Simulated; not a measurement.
# Zn2CdTe3: properties of a relaxed candidate, part 2 of 3

The task, for Zn2CdTe3: compute bands, density of states and charges, tighten the relaxation and compute its phonons.

DFT PBE, scalar-relativistic, plane waves, PAW.

## (3) Tight relaxation for the response runs, on the response runs' mesh and smearing

input.yaml reads:

```yaml
crystal:
  lattice:
    - [4.4579052784, 2.89e-08, 0.0]
    - [-2.2289526642, 3.8606592043, 0.0]
    - [0.0, 0.0, 22.1122999]
  atoms:
    - { symbol: Zn, position: [0.3333333333, 0.6666666667, 0.001729] }
    - { symbol: Zn, position: [0.6666666667, 0.3333333333, 0.161749] }
    - { symbol: Zn, position: [0.6666666667, 0.3333333333, 0.501343] }
    - { symbol: Zn, position: [0.6666666667, 0.3333333333, 0.841308] }
    - { symbol: Cd, position: [0.3333333333, 0.6666666667, 0.333881] }
    - { symbol: Cd, position: [0.3333333333, 0.6666666667, 0.673512] }
    - { symbol: Te, position: [0.3333333333, 0.6666666667, 0.123122] }
    - { symbol: Te, position: [0.3333333333, 0.6666666667, 0.462864] }
    - { symbol: Te, position: [0.3333333333, 0.6666666667, 0.802478] }
    - { symbol: Te, position: [0.6666666667, 0.3333333333, 0.282786] }
    - { symbol: Te, position: [0.6666666667, 0.3333333333, 0.622452] }
    - { symbol: Te, position: [0.6666666667, 0.3333333333, 0.962775] }
basis:
  ecutwfc: 420
kpoints:
  mp_grid: { grid: [6, 6, 2] }
hamiltonian:
  xc: pbe
scf:
  occupations: { method: fixed }
output:
  forces: true
  stress: true
  eigenvalues: true
relax:
  adjacent_minimum: "off"
  f_tol: 0.001
  max_steps: 60
  cell: { stress_tol: 0.01 }
```

Launch:

```console
$ dft run input.yaml --threads 4 --pin off --max-ram 8192MiB --backend cpu --events-out ev --progress --plain --runs-dir out
```

Log:

```text
Warning: RAYON_NUM_THREADS=4 ignored (pool sized by the plan → 4); use --threads N
[... 10 set-up lines as earlier in the session ...]
Crystal: 12 atoms, lattice volume = 380.563 Å³
Basis set: ecut = 420 eV, 7495 PW (Γ), exchange–correlation on 60×60×300 points (8 copies of the dense FFT grid, shifted against one another)
Bands: 111, of which v1, the nominal top of the filled ones, is band 92 counted from 1 (91 counted from 0)
[... 2 set-up lines as earlier in the session ...]
k-points: 14 of 72 (time reversal used)
[... 10 set-up lines as earlier in the session ...]
SCF iter   1: F=—  HF=-71670.097056 eV  |F-HF|=—  |Δ(HF+E_count)|=         —  Δρ=1.21e-3  dr2=1.46e-2  ethr=1.77e-3  ⟨swp⟩=5.1  Hψ=4886  notcnv=0  defer=230
preconditioner: auto → Resta (q_TF=auto, 2.417 Å⁻¹)  ε∞=4.7  [insulator: Δε(μ)=0.704 eV  Ē_g=10.344 eV  n_scr=94 (ndim 8)  ℏωp=19.8 eV  f_vac=0.147  ε∞_Penn≈4.7]
SCF iter   2: F=—  HF=-71670.095833 eV  |F-HF|=—  |Δ(HF+E_count)|=   1.22e-3  Δρ=6.85e-4  dr2=3.80e-3  ethr=7.96e-6  ⟨swp⟩=2.3  Hψ=2599  notcnv=0  defer=238
SCF iter   3: F=—  HF=-71670.095801 eV  |F-HF|=—  |Δ(HF+E_count)|=   3.19e-5  Δρ=3.87e-4  dr2=4.42e-4  ethr=2.06e-6  ⟨swp⟩=2.0  Hψ=2160  notcnv=0  defer=238
SCF iter   4: F=—  HF=-71670.095715 eV  |F-HF|=—  |Δ(HF+E_count)|=   8.66e-5  Δρ=1.45e-4  dr2=1.21e-4  ethr=2.40e-7  ⟨swp⟩=2.0  Hψ=1955  notcnv=0  defer=229
SCF iter   5: F=—  HF=-71670.095724 eV  |F-HF|=—  |Δ(HF+E_count)|=   9.24e-6  Δρ=7.22e-5  dr2=3.32e-5  ethr=6.58e-8  ⟨swp⟩=2.0  Hψ=1890  notcnv=0  defer=185
SCF iter   6: F=—  HF=-71670.095973 eV  |F-HF|=—  |Δ(HF+E_count)|=   2.49e-4  Δρ=2.38e-5  dr2=3.57e-6  ethr=1.81e-8  ⟨swp⟩=2.0  Hψ=2134  notcnv=0  defer=179
SCF iter   7: F=—  HF=-71670.095979 eV  |F-HF|=—  |Δ(HF+E_count)|=   5.73e-6  Δρ=7.75e-6  dr2=3.38e-7  ethr=1.94e-9  ⟨swp⟩=2.0  Hψ=2132  notcnv=0  defer=179
SCF iter   8: F=-71670.095980 eV  HF=-71670.095980 eV  |F-HF|=2.13e-8  |Δ(HF+E_count)|=   8.62e-7  Δρ=3.74e-6  dr2=5.75e-8  ethr=5.43e-11  ⟨swp⟩=14.7  Hψ=9148  notcnv=0
SCF 1 converged in 8 iterations: F = -71670.095980 eV  dr2 = 5.75e-8
relax step   1: F+E_penalty+E_count = -71670.09597997 eV  Δ(F+E_penalty+E_count) = +0.000e0 eV  max|allowed force component| = 6.562e-3 eV/Å  Δτ_max = 0.0000 Å  P = -0.014 GPa  Ω = 380.563 Å³  (8 SCF iters, dr2 threshold 1.00e-7 eV, accepted)
Crystal: 12 atoms, lattice volume = 380.319 Å³
Basis set: ecut = 420 eV, 7471 PW (Γ), exchange–correlation on 60×60×300 points (8 copies of the dense FFT grid, shifted against one another)
Initial density: handed on by an earlier stage of this run
Initial wavefunctions: those handed on with the density
iter 1 solved again at ethr=5.31e-8 eV; its pass at ethr=3.10e-3 eV (dr2=9.77e-5 eV) is discarded
SCF iter   1: F=—  HF=-71670.095840 eV  |F-HF|=—  |Δ(HF+E_count)|=         —  Δρ=1.89e-4  dr2=1.04e-4  ethr=5.31e-8  ⟨swp⟩=3.0  Hψ=6365  notcnv=0  defer=235
preconditioner: auto → Resta (q_TF=auto, 2.417 Å⁻¹)  ε∞=4.7  [insulator: Δε(μ)=0.712 eV  Ē_g=10.322 eV  n_scr=94 (ndim 8)  ℏωp=19.8 eV  f_vac=0.143  ε∞_Penn≈4.7]
SCF iter   2: F=—  HF=-71670.095840 eV  |F-HF|=—  |Δ(HF+E_count)|=   4.20e-7  Δρ=9.66e-5  dr2=2.12e-5  ethr=5.31e-8  ⟨swp⟩=2.0  Hψ=2324  notcnv=0  defer=181
SCF iter   3: F=—  HF=-71670.095865 eV  |F-HF|=—  |Δ(HF+E_count)|=   2.55e-5  Δρ=2.79e-5  dr2=2.94e-6  ethr=1.15e-8  ⟨swp⟩=2.0  Hψ=2018  notcnv=0  defer=176
SCF iter   4: F=—  HF=-71670.096024 eV  |F-HF|=—  |Δ(HF+E_count)|=   1.58e-4  Δρ=1.76e-5  dr2=8.99e-7  ethr=1.60e-9  ⟨swp⟩=2.0  Hψ=1982  notcnv=0  defer=176
SCF iter   5: F=—  HF=-71670.096023 eV  |F-HF|=—  |Δ(HF+E_count)|=   3.63e-7  Δρ=4.13e-6  dr2=1.03e-7  ethr=4.88e-10  ⟨swp⟩=2.0  Hψ=1913  notcnv=0  defer=176
SCF iter   6: F=—  HF=-71670.096023 eV  |F-HF|=—  |Δ(HF+E_count)|=   1.96e-8  Δρ=1.53e-6  dr2=1.66e-8  ethr=5.58e-11  ⟨swp⟩=2.0  Hψ=2132  notcnv=0  defer=176
SCF iter   7: F=-71670.096023 eV  HF=-71670.096023 eV  |F-HF|=1.31e-9  |Δ(HF+E_count)|=   1.48e-8  Δρ=5.45e-7  dr2=1.72e-9  ethr=1.46e-12  ⟨swp⟩=9.1  Hψ=8421  notcnv=0
SCF 2 converged in 7 iterations: F = -71670.096023 eV  dr2 = 1.72e-9
relax step   2: F+E_penalty+E_count = -71670.09602325 eV  Δ(F+E_penalty+E_count) = -4.328e-5 eV  max|allowed force component| = 9.258e-3 eV/Å  Δτ_max = 0.0046 Å  P = +0.011 GPa  Ω = 380.319 Å³  energy of the carried Pulay correction = +6.357e-5 eV  (7 SCF iters, dr2 threshold 2.69e-9 eV, rejected (line search))
Crystal: 12 atoms, lattice volume = 380.426 Å³
iter 1 solved again at ethr=1.77e-8 eV; its pass at ethr=3.10e-3 eV (dr2=3.25e-5 eV) is discarded
SCF iter   1: F=—  HF=-71670.095847 eV  |F-HF|=—  |Δ(HF+E_count)|=         —  Δρ=1.12e-4  dr2=3.52e-5  ethr=1.77e-8  ⟨swp⟩=3.1  Hψ=5375  notcnv=0  defer=235
preconditioner: auto → Resta (q_TF=auto, 2.417 Å⁻¹)  ε∞=4.7  [insulator: Δε(μ)=0.711 eV  Ē_g=10.321 eV  n_scr=94 (ndim 8)  ℏωp=19.8 eV  f_vac=0.144  ε∞_Penn≈4.7]
SCF iter   2: F=—  HF=-71670.095901 eV  |F-HF|=—  |Δ(HF+E_count)|=   5.35e-5  Δρ=5.75e-5  dr2=7.32e-6  ethr=1.77e-8  ⟨swp⟩=2.0  Hψ=2324  notcnv=0  defer=176
SCF iter   3: F=—  HF=-71670.096044 eV  |F-HF|=—  |Δ(HF+E_count)|=   1.43e-4  Δρ=1.61e-5  dr2=9.87e-7  ethr=3.98e-9  ⟨swp⟩=2.0  Hψ=2019  notcnv=0  defer=176
SCF iter   4: F=—  HF=-71670.096044 eV  |F-HF|=—  |Δ(HF+E_count)|=   1.96e-8  Δρ=1.01e-5  dr2=2.88e-7  ethr=5.36e-10  ⟨swp⟩=2.0  Hψ=1998  notcnv=0  defer=176
SCF iter   5: F=—  HF=-71670.096044 eV  |F-HF|=—  |Δ(HF+E_count)|=   1.17e-7  Δρ=2.44e-6  dr2=3.39e-8  ethr=1.57e-10  ⟨swp⟩=2.0  Hψ=1916  notcnv=0  defer=176
SCF iter   6: F=—  HF=-71670.096044 eV  |F-HF|=—  |Δ(HF+E_count)|=   6.11e-9  Δρ=8.74e-7  dr2=5.50e-9  ethr=1.84e-11  ⟨swp⟩=2.0  Hψ=2132  notcnv=0  defer=176
SCF iter   7: F=—  HF=-71670.096044 eV  |F-HF|=—  |Δ(HF+E_count)|=   4.98e-9  Δρ=3.19e-7  dr2=5.93e-10  ethr=2.99e-12  ⟨swp⟩=2.0  Hψ=2131  notcnv=0  defer=176
SCF iter   8: F=—  HF=-71670.096044 eV  |F-HF|=—  |Δ(HF+E_count)|=  6.69e-10  Δρ=1.87e-7  dr2=1.16e-10  ethr=1.00e-12  ⟨swp⟩=2.0  Hψ=2023  notcnv=0  defer=176
SCF iter   9: F=—  HF=-71670.096044 eV  |F-HF|=—  |Δ(HF+E_count)|=  8.73e-11  Δρ=1.41e-7  dr2=4.63e-11  ethr=1.00e-12  ⟨swp⟩=2.0  Hψ=1658  notcnv=0  defer=176
SCF iter  10: F=—  HF=-71670.096044 eV  |F-HF|=—  |Δ(HF+E_count)|=  1.46e-11  Δρ=3.19e-8  dr2=5.04e-12  ethr=1.00e-12  ⟨swp⟩=1.3  Hψ=1382  notcnv=0  defer=176
SCF iter  11: F=-71670.096044 eV  HF=-71670.096044 eV  |F-HF|=0.00e0  |Δ(HF+E_count)|=  1.46e-11  Δρ=1.07e-8  dr2=7.11e-13  ethr=1.00e-12  ⟨swp⟩=10.5  Hψ=8443  notcnv=0
SCF 3 converged in 11 iterations: F = -71670.096044 eV  dr2 = 7.11e-13
relax step   3: F+E_penalty+E_count = -71670.09604409 eV  Δ(F+E_penalty+E_count) = -6.411e-5 eV  max|allowed force component| = 4.621e-4 eV/Å  Δτ_max = 0.0020 Å  P = -0.001 GPa  Ω = 380.426 Å³  energy of the carried Pulay correction = +3.562e-5 eV  (11 SCF iters, accepted)
Initial wavefunctions: pseudopotential atomic-orbital guess (no wavefunctions were taken with the density)
iter 1 solved again at ethr=1.20e-7 eV; its pass at ethr=3.10e-3 eV (dr2=2.21e-4 eV) is discarded
SCF iter   1: F=—  HF=-71670.095837 eV  |F-HF|=—  |Δ(HF+E_count)|=         —  Δρ=9.49e-7  dr2=1.20e-9  ethr=1.20e-7  ⟨swp⟩=4.0  Hψ=9297  notcnv=0  defer=238
eigensolver tolerance schedule: the retry pair's looser diagonalisation over-reported the residual by 184262.38 of it (diagonalisation noise at an unbounded share of the residual, at the tolerance the schedule requests for it); recorded, not acted on — ethr = c·dr2/N_el stays at c = 1.0e-1
preconditioner: auto → Resta (q_TF=auto, 2.417 Å⁻¹)  ε∞=4.7  [insulator: Δε(μ)=0.711 eV  Ē_g=10.337 eV  n_scr=94 (ndim 8)  ℏωp=19.8 eV  f_vac=0.144  ε∞_Penn≈4.7]
SCF iter   2: F=—  HF=-71670.096006 eV  |F-HF|=—  |Δ(HF+E_count)|=   1.69e-4  Δρ=1.23e-6  dr2=2.98e-9  ethr=1.00e-12  ⟨swp⟩=4.0  Hψ=4392  notcnv=0  defer=235
SCF iter   3: F=—  HF=-71670.096006 eV  |F-HF|=—  |Δ(HF+E_count)|=  9.02e-10  Δρ=5.17e-7  dr2=4.50e-10  ethr=1.00e-12  ⟨swp⟩=2.0  Hψ=1795  notcnv=0  defer=235
SCF iter   4: F=—  HF=-71670.096006 eV  |F-HF|=—  |Δ(HF+E_count)|=  8.73e-11  Δρ=1.08e-7  dr2=2.73e-11  ethr=1.00e-12  ⟨swp⟩=2.9  Hψ=2272  notcnv=0  defer=235
SCF iter   5: F=—  HF=-71670.096006 eV  |F-HF|=—  |Δ(HF+E_count)|=  1.46e-11  Δρ=4.87e-8  dr2=4.60e-12  ethr=1.00e-12  ⟨swp⟩=14.7  Hψ=10777  notcnv=0
SCF iter   6: F=-71670.096006 eV  HF=-71670.096006 eV  |F-HF|=1.46e-11  |Δ(HF+E_count)|=  1.46e-11  Δρ=1.94e-8  dr2=5.82e-13  ethr=1.00e-12  ⟨swp⟩=5.0  Hψ=5823  notcnv=0
SCF 4 converged in 6 iterations: F = -71670.096006 eV  dr2 = 5.82e-13
relax step   4: F+E_penalty+E_count = -71670.09600616 eV  Δ(F+E_penalty+E_count) = +3.793e-5 eV  max|allowed force component| = 4.632e-4 eV/Å  Δτ_max = 0.0000 Å  P = -0.001 GPa  Ω = 380.426 Å³  stress off target by 1.24e-3 GPa  SCF on the basis re-selected at this cell (its energy is not comparable with the rows above)  (6 SCF iters)
basis re-selected at this cell: Δ(F+E_penalty+E_count) = +3.793e-5 eV, ΔP = +0.000 GPa vs the last step (what re-selecting the basis moved, of the pressure what is left beyond the Pulay correction that the steps carried, after the strain that the cell walked since its last selection, with what the two solves' SCF thresholds leave and, on support functions, any second-order correction that the steps lacked; it is no measure of the basis error at this ecutwfc). This SCF's stress stands 1.24e-3 GPa from its target on what of the cell is left free (relax.cell.stress_tol is 1.00e-2 GPa) and its largest allowed force component is 4.63e-4 eV/Å (relax.f_tol is 1.00e-3 eV/Å): within both
SCF converged after 6 iterations
Free energy (F): -71670.096006 eV
Harris-Foulkes:  -71670.096006 eV  (|F-HF|=1.46e-11)
Internal energy: -71670.096006 eV  (E = F + TS)
E sigma→0 (E₀):  -71670.096006 eV
Fermi energy:    6.681102 eV
--- Per-component energies (eV) ---
  E_band       = -2752.891455
  E_kinetic    = 2612.606017
  E_local      = -24983.575159  (includes V_loc(G=0)·N_el)
  E_nonlocal   = 662.559677
  E_hartree    = 12590.325627
  E_xc         = -1643.863988
  E_vxc        = -1270.405074  (∫ρ·V_xc dr)
  E_paw        = -43456.010476  (= ΣΔE_a)
  E_vpaw       = -4954.725594  (= ΣTr[D̂ρ^β])
  E_aug_tail   = -0.002549  (compensation charges beyond the density's cutoff)
  E_ewald      = -17452.135156
  E_smearing   = -0.000000  (= −TS)
  E_closure    = -0.000000  (closes the sum)
  Σ components = -71670.096006   (vs F -71670.096006, Δ=0.00e0)
--- Forces (eV/Å), atoms counted from 1 ---
  atom   1  Zn     0.00000000    -0.00000000    -0.00002642
  atom   2  Zn     0.00000000     0.00000000     0.00012932
  atom   3  Zn    -0.00000000     0.00000000     0.00046325
  atom   4  Zn    -0.00000000     0.00000000     0.00004476
  atom   5  Cd     0.00000000    -0.00000000     0.00001768
  atom   6  Cd     0.00000000    -0.00000000     0.00004088
  atom   7  Te     0.00000000    -0.00000000    -0.00002818
  atom   8  Te     0.00000000    -0.00000000    -0.00007046
  atom   9  Te     0.00000000    -0.00000000    -0.00002701
  atom  10  Te     0.00000000     0.00000000    -0.00021104
  atom  11  Te     0.00000000     0.00000000    -0.00040714
  atom  12  Te    -0.00000000     0.00000000     0.00007435
  max |Σ_I F_I| component: 6.13e-9 eV/Å
--- Stress (GPa, compression-positive) ---
       -0.000587       0.000000       0.000000
        0.000000      -0.000587      -0.000000
        0.000000      -0.000000      -0.001245
  P = ⅓ Tr σ = -0.0008 GPa (-0.008 kbar)
--- Band table (eV; the first three rows and the last of 14) ---
  k-point 0: bands = ["-95.4658", "-95.4584", "-56.5287", "-56.5287", "-56.5273", "-56.5214", "-56.5214", "-56.5198", "-29.5800", "-29.5799", "-29.5783", "-29.5783", "-29.5776", "-29.5776", "-29.5725", "-29.5725", "-29.5719", "-29.5719", "-29.5609", "-29.5609", "-29.5595", "-29.5591", "-29.5591", "-29.5584", "-29.5535", "-29.5535", "-29.5521", "-29.5521", "-29.3429", "-29.3366", "-29.3324", "-29.3324", "-29.3260", "-29.3260", "-29.3105", "-29.3105", "-29.3040", "-29.3040", "-4.7840", "-4.6248", "-4.5747", "-4.2797", "-4.1899", "-4.0689", "-1.5738", "-1.5738", "-1.5663", "-1.5663", "-1.4585", "-1.4108", "-1.3687", "-1.3687", "-1.3613", "-1.3613", "-0.1563", "-0.1563", "-0.1515", "-0.1486", "-0.1486", "-0.1455", "-0.1455", "-0.1297", "-0.1297", "-0.0832", "-0.0593", "0.0120", "0.0120", "0.0135", "0.0135", "0.0223", "0.0223", "0.0341", "0.0341", "0.0860", "1.8913", "2.7366", "2.8084", "4.6219", "4.6892", "5.6788", "5.6788", "5.8915", "5.8915", "5.9371", "5.9371", "6.2922", "6.2922", "6.4428", "6.5370", "6.5370", "6.6811", "6.6811", "7.3923", "7.9519", "8.2537", "8.2872", "8.7903", "9.0621", "10.9073", "10.9073", "11.0049", "11.1551", "11.2045", "11.2045", "11.2480", "11.2480", "11.4621", "11.7896", "11.7896", "12.0750", "12.0750"]
  k-point 1: bands = ["-95.4658", "-95.4584", "-56.5287", "-56.5287", "-56.5273", "-56.5214", "-56.5214", "-56.5198", "-29.5800", "-29.5799", "-29.5783", "-29.5783", "-29.5776", "-29.5776", "-29.5725", "-29.5725", "-29.5719", "-29.5719", "-29.5609", "-29.5609", "-29.5595", "-29.5591", "-29.5591", "-29.5584", "-29.5535", "-29.5535", "-29.5521", "-29.5521", "-29.3429", "-29.3366", "-29.3324", "-29.3324", "-29.3260", "-29.3260", "-29.3105", "-29.3105", "-29.3039", "-29.3039", "-4.7784", "-4.6617", "-4.5244", "-4.3298", "-4.1361", "-4.0917", "-1.5738", "-1.5738", "-1.5663", "-1.5663", "-1.4579", "-1.4114", "-1.3687", "-1.3687", "-1.3613", "-1.3613", "-0.1563", "-0.1563", "-0.1497", "-0.1486", "-0.1486", "-0.1454", "-0.1454", "-0.1297", "-0.1297", "-0.1028", "-0.0274", "0.0120", "0.0120", "0.0135", "0.0135", "0.0223", "0.0223", "0.0341", "0.0341", "0.0687", "2.0957", "2.1812", "3.5754", "3.7151", "5.6756", "5.6850", "5.6850", "5.7443", "5.8427", "5.8427", "6.0001", "6.0001", "6.2528", "6.2528", "6.5766", "6.5766", "6.6605", "6.6605", "7.8911", "7.9138", "8.0677", "8.3370", "8.6132", "9.0800", "10.9144", "10.9144", "11.0069", "11.1303", "11.1303", "11.1379", "11.3547", "11.3547", "11.6915", "11.6915", "11.7407", "12.2023", "12.2023"]
  k-point 2: bands = ["-95.4658", "-95.4584", "-56.5288", "-56.5287", "-56.5273", "-56.5214", "-56.5214", "-56.5198", "-29.5798", "-29.5798", "-29.5784", "-29.5782", "-29.5776", "-29.5774", "-29.5725", "-29.5724", "-29.5720", "-29.5718", "-29.5610", "-29.5607", "-29.5594", "-29.5591", "-29.5590", "-29.5583", "-29.5535", "-29.5534", "-29.5522", "-29.5521", "-29.3428", "-29.3365", "-29.3325", "-29.3324", "-29.3261", "-29.3260", "-29.3105", "-29.3103", "-29.3039", "-29.3037", "-4.6493", "-4.5055", "-4.4579", "-4.1924", "-4.1185", "-4.0081", "-1.5540", "-1.5465", "-1.5264", "-1.5188", "-1.4323", "-1.4006", "-1.3658", "-1.3600", "-1.3585", "-1.3445", "-0.1482", "-0.1416", "-0.1355", "-0.1347", "-0.1319", "-0.1289", "-0.1286", "-0.1147", "-0.1116", "-0.0696", "-0.0448", "0.0044", "0.0116", "0.0124", "0.0134", "0.0205", "0.0225", "0.0320", "0.0355", "0.1154", "2.0233", "2.7282", "2.8083", "4.1048", "4.2148", "4.5438", "4.8179", "5.0301", "5.1759", "5.3455", "5.5759", "5.6302", "5.7193", "5.8479", "6.0417", "6.2550", "6.2803", "6.4643", "8.5488", "8.8717", "9.0224", "9.1558", "9.3981", "9.6203", "10.6696", "10.7124", "10.8522", "11.2869", "11.3270", "11.3481", "11.5110", "11.6918", "11.7445", "11.7861", "11.9589", "12.3552", "12.4658"]
  k-point 13: bands = ["-95.4658", "-95.4584", "-56.5288", "-56.5288", "-56.5273", "-56.5215", "-56.5214", "-56.5198", "-29.5794", "-29.5794", "-29.5782", "-29.5780", "-29.5775", "-29.5773", "-29.5724", "-29.5724", "-29.5717", "-29.5717", "-29.5606", "-29.5605", "-29.5592", "-29.5587", "-29.5585", "-29.5579", "-29.5535", "-29.5535", "-29.5521", "-29.5521", "-29.3425", "-29.3361", "-29.3326", "-29.3325", "-29.3262", "-29.3260", "-29.3100", "-29.3100", "-29.3035", "-29.3034", "-3.9692", "-3.9624", "-3.9446", "-3.9393", "-3.9198", "-3.9193", "-1.5244", "-1.5170", "-1.3901", "-1.3825", "-1.3798", "-1.3737", "-1.3664", "-1.3662", "-1.0153", "-1.0036", "-0.1182", "-0.0946", "-0.0886", "-0.0857", "-0.0834", "-0.0494", "-0.0202", "-0.0169", "-0.0009", "0.0017", "0.0043", "0.0054", "0.0058", "0.0116", "0.0154", "0.0244", "0.1691", "0.1749", "0.2087", "0.2153", "1.9255", "2.0342", "2.1145", "2.1583", "2.5495", "2.6776", "3.3867", "3.5432", "3.8530", "4.1279", "4.6131", "4.6844", "4.6848", "4.7024", "4.7336", "4.7890", "5.3380", "5.4110", "9.2853", "9.3857", "9.9917", "10.0489", "10.3287", "10.4197", "10.4658", "10.4699", "11.4925", "11.7509", "12.1563", "12.2849", "12.3599", "12.4547", "12.8945", "12.9250", "13.1334", "13.2453", "13.7159"]
--- Relaxed structure (3 steps of the walk, 2 accepted, 1 SCFs on fresh bases) ---
  F+E_penalty+E_count = -71670.09600616 eV   max|allowed force component| = 4.632e-4 eV/Å   (the final SCF, on the basis selected at the relaxed cell)
  cell:  # Å, volume = 380.4261 Å³
    - [4.457202717084243, 2.8879204421713596e-8, -3.731213801549671e-20]
    - [-2.2286013835522467, 3.860050768372377, -1.0105504547430755e-20]
    - [-1.8507732430954601e-19, -1.6473470167685664e-19, 22.111333381076264]
  atoms:
    - { symbol: Zn, position: [0.3333333333333333, 0.6666666666666666, 0.0017291651146434488] }
    - { symbol: Zn, position: [0.6666666666666667, 0.3333333333333333, 0.16181545798397756] }
    - { symbol: Zn, position: [0.6666666666666667, 0.3333333333333333, 0.5013337714713925] }
    - { symbol: Zn, position: [0.6666666666666667, 0.3333333333333333, 0.8412246909952893] }
    - { symbol: Cd, position: [0.3333333333333333, 0.6666666666666666, 0.3339703637869215] }
    - { symbol: Cd, position: [0.3333333333333333, 0.6666666666666666, 0.6735210005054537] }
    - { symbol: Te, position: [0.3333333333333333, 0.6666666666666666, 0.1231547645820493] }
    - { symbol: Te, position: [0.3333333333333333, 0.6666666666666666, 0.4628606851713538] }
    - { symbol: Te, position: [0.3333333333333333, 0.6666666666666666, 0.802400337943161] }
    - { symbol: Te, position: [0.6666666666666667, 0.3333333333333333, 0.2828609496644343] }
    - { symbol: Te, position: [0.6666666666666667, 0.3333333333333333, 0.6224330919372079] }
    - { symbol: Te, position: [0.6666666666666667, 0.3333333333333333, 0.9626947208441168] }
```

It took 70 s on 4 threads of AMD EPYC 7R43 (Zen 3), shared host; peak memory 1.4 GiB.

The steps of the relaxation:

| step | energy from step 1 (eV/cell) | largest force component (eV/Å) | pressure (GPa) | volume (Å³) |
| --- | --- | --- | --- | --- |
| 1 | 0.0000 | 0.0066 | -0.01 | 380.56 |
| 2 | 0.0000 | 0.0093 | 0.01 | 380.32 |
| 3 | -0.0001 | 0.0005 | 0.00 | 380.43 |
| 4 | 0.0000 | 0.0005 | 0.00 | 380.43 |

Step 1 is the start. Step 4 repeats the geometry before it on a plane-wave basis chosen anew for that cell, so its energy need not be comparable with the rows above. Step 2 was tried and not accepted.

|  | before | after | change |
| --- | --- | --- | --- |
| a (Å) | 4.458 | 4.457 | 0.0 % |
| b (Å) | 4.458 | 4.457 | 0.0 % |
| c (Å) | 22.112 | 22.111 | 0.0 % |
| volume (Å³/atom) | 31.71 | 31.70 | 0.0 % |
| shortest distance (Å) | 2.676 | 2.676 | 0.0 % |
| space group (0.01 Å) | P3m1 | P3m1 | same |

The run keeps the 6 symmetry operations of the start, so it could not have lowered the symmetry.

(Part 2 of 3 ends here.)
